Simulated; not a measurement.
# HfOs3F: from a guess to a relaxed structure, part 2 of 2

The task: take a trial cell of HfOs3F to zero force and stress.

DFT PBE, scalar-relativistic, plane waves, PAW.

### 4 Final relaxation

The end of the coarse run is made exact in the group found at a tolerance of 0.06 Å and reduced to its primitive cell. The moments had died out, so spin is switched off.

The input, input.yaml:

```yaml
crystal:
  lattice:
    - [4.2376625019, 0.0, 0.0]
    - [0.0, 4.2376625019, 0.0]
    - [0.0, 0.0, 4.2376625019]
  atoms:
    - { symbol: Hf, position: [0.0, 0.0, 0.0] }
    - { symbol: Os, position: [0.0, 0.5, 0.5] }
    - { symbol: Os, position: [0.5, 0.0, 0.5] }
    - { symbol: Os, position: [0.5, 0.5, 0.0] }
    - { symbol: F, position: [0.5, 0.5, 0.5] }
basis:
  ecutwfc: 420
kpoints:
  mp_grid: { grid: [10, 10, 10] }
hamiltonian:
  xc: pbe
scf:
  occupations: { method: gaussian, width: 0.1 }
output:
  forces: true
  stress: true
  eigenvalues: true
relax:
  adjacent_minimum: "off"
  f_tol: 0.01
  max_steps: 80
  cell: { stress_tol: 0.05 }
```

The run is started by

```
> dft run input.yaml --threads 1 --pin off --max-ram 2560MiB --backend cpu --events-out ev --progress --plain --runs-dir out
```

The program printed, shortened:

```text
Warning: RAYON_NUM_THREADS=1 ignored (pool sized by the plan → 1); use --threads N
[...]
Pseudopotentials: kind: paw
Pseudopotential: Hf, paw, valence charge 26, recommended cutoff 420 eV (normal), Hf.paw
Pseudopotential: Os, paw, valence charge 16, recommended cutoff 420 eV (normal), Os.paw
Pseudopotential: F, paw, valence charge 7, recommended cutoff 420 eV (normal), F.paw
Functional definition: PBE
[...]
Crystal: 5 atoms, lattice volume = 76.099 Å³
Basis set: ecut = 420 eV, 1503 PW (Γ), exchange–correlation on 60×60×60 points (8 copies of the dense FFT grid, shifted against one another)
Bands: 49, of which v1, the nominal top of the filled ones, is band 41 counted from 1 (40 counted from 0)
Symmetry: 48 space group operations
Space group: Pm-3m (ITA 221), of the structure as read, at distance tolerance 4.2e-5 Å
k-points: 56 of 1000
[...]
--- Stress (GPa, compression-positive) ---
        0.003053      -0.000000      -0.000000
       -0.000000       0.003053       0.000000
       -0.000000       0.000000       0.003053
  P = ⅓ Tr σ = 0.0031 GPa (0.031 kbar)
--- Band table (eV; the first three rows and the last of 56) ---
[...]
--- Relaxed structure (3 steps of the walk, 3 accepted, 1 SCFs on fresh bases) ---
  F+E_penalty+E_count = -50676.05300309 eV   max|allowed force component| = 3.318e-29 eV/Å   (the final SCF, on the basis selected at the relaxed cell)
  cell:  # Å, volume = 76.3333 Å³
    - [4.242006184622438, 0.0, 3.851859888774472e-34]
    - [6.419766481290786e-35, 4.242006184622438, 6.419766481290786e-35]
    - [1.925929944387236e-34, 6.419766481290786e-35, 4.242006184622438]
  atoms:
    - { symbol: Hf, position: [-3.479607243437027e-36, 1.4794248460525708e-38, 2.1303717815039816e-37] }
    - { symbol: Os, position: [1.136198283555645e-36, 0.5, 0.5] }
    - { symbol: Os, position: [0.5, -1.7753098181203504e-37, 0.5] }
    - { symbol: Os, position: [0.5, 0.5, -8.284779150273742e-38] }
    - { symbol: F, position: [0.5, 0.5, 0.5] }
```

Wall time 41 s (1 thread of Arm Neoverse V2, shared host); peak memory 0.46 GiB.

The steps of the relaxation:

| step | E - E(step 1) (eV/cell) | largest force component (eV/Å) | pressure (GPa) | volume (Å³) |
| --- | --- | --- | --- | --- |
| 1 | 0.0000 | 0.0000 | 0.67 | 76.10 |
| 2 | 0.0004 | 0.0000 | -0.57 | 76.54 |
| 3 | -0.0002 | 0.0000 | 0.00 | 76.33 |
| 4 | -0.0005 | 0.0000 | 0.00 | 76.33 |

Step 1 is the start. Step 4 repeats the geometry before it on a plane-wave basis chosen anew for that cell, so its energy need not be comparable with the rows above.

|  | before | after | change |
| --- | --- | --- | --- |
| a (Å) | 4.238 | 4.242 | +0.1 % |
| b (Å) | 4.238 | 4.242 | +0.1 % |
| c (Å) | 4.238 | 4.242 | +0.1 % |
| volume (Å³/atom) | 15.22 | 15.27 | +0.3 % |
| shortest distance (Å) | 2.119 | 2.121 | +0.1 % |
| space group (0.01 Å) | Pm-3m | Pm-3m | same |

The run keeps the 48 symmetry operations of the start, so it could not have lowered the symmetry.

### 5 What came out

What follows sums up all 2 parts. Changes of volume or cell count from the first structure of part 1.

| quantity | value |
| --- | --- |
| symmetry at the end (tolerance 0.05 Å) | space group Pm-3m (No. 221) |
| conventional cell | a = 4.242 Å, b = 4.242 Å, c = 4.242 Å, α = 90.00°, β = 90.00°, γ = 90.00° |
| volume | 15.27 Å³/atom |
| energy over the elements (uncorrected; H, N, O, F and Cl as molecules) | +0.91 eV/atom |
| gap on the mesh | none (metal) |

**Reading.** The space group Pm-3m (No. 221) is kept, and the volume per atom grows by 12.1 % from the first guess. With a positive formation energy it can't be a ground state. No finished test with a distortion of lower symmetry is shown, so the end may be a saddle point. Spin-orbit coupling is left out for Hf, Os. A spin-polarised run here lost its starting moments, which speaks against magnetism, though one start doesn't rule it out. Other magnetic orders were not searched.
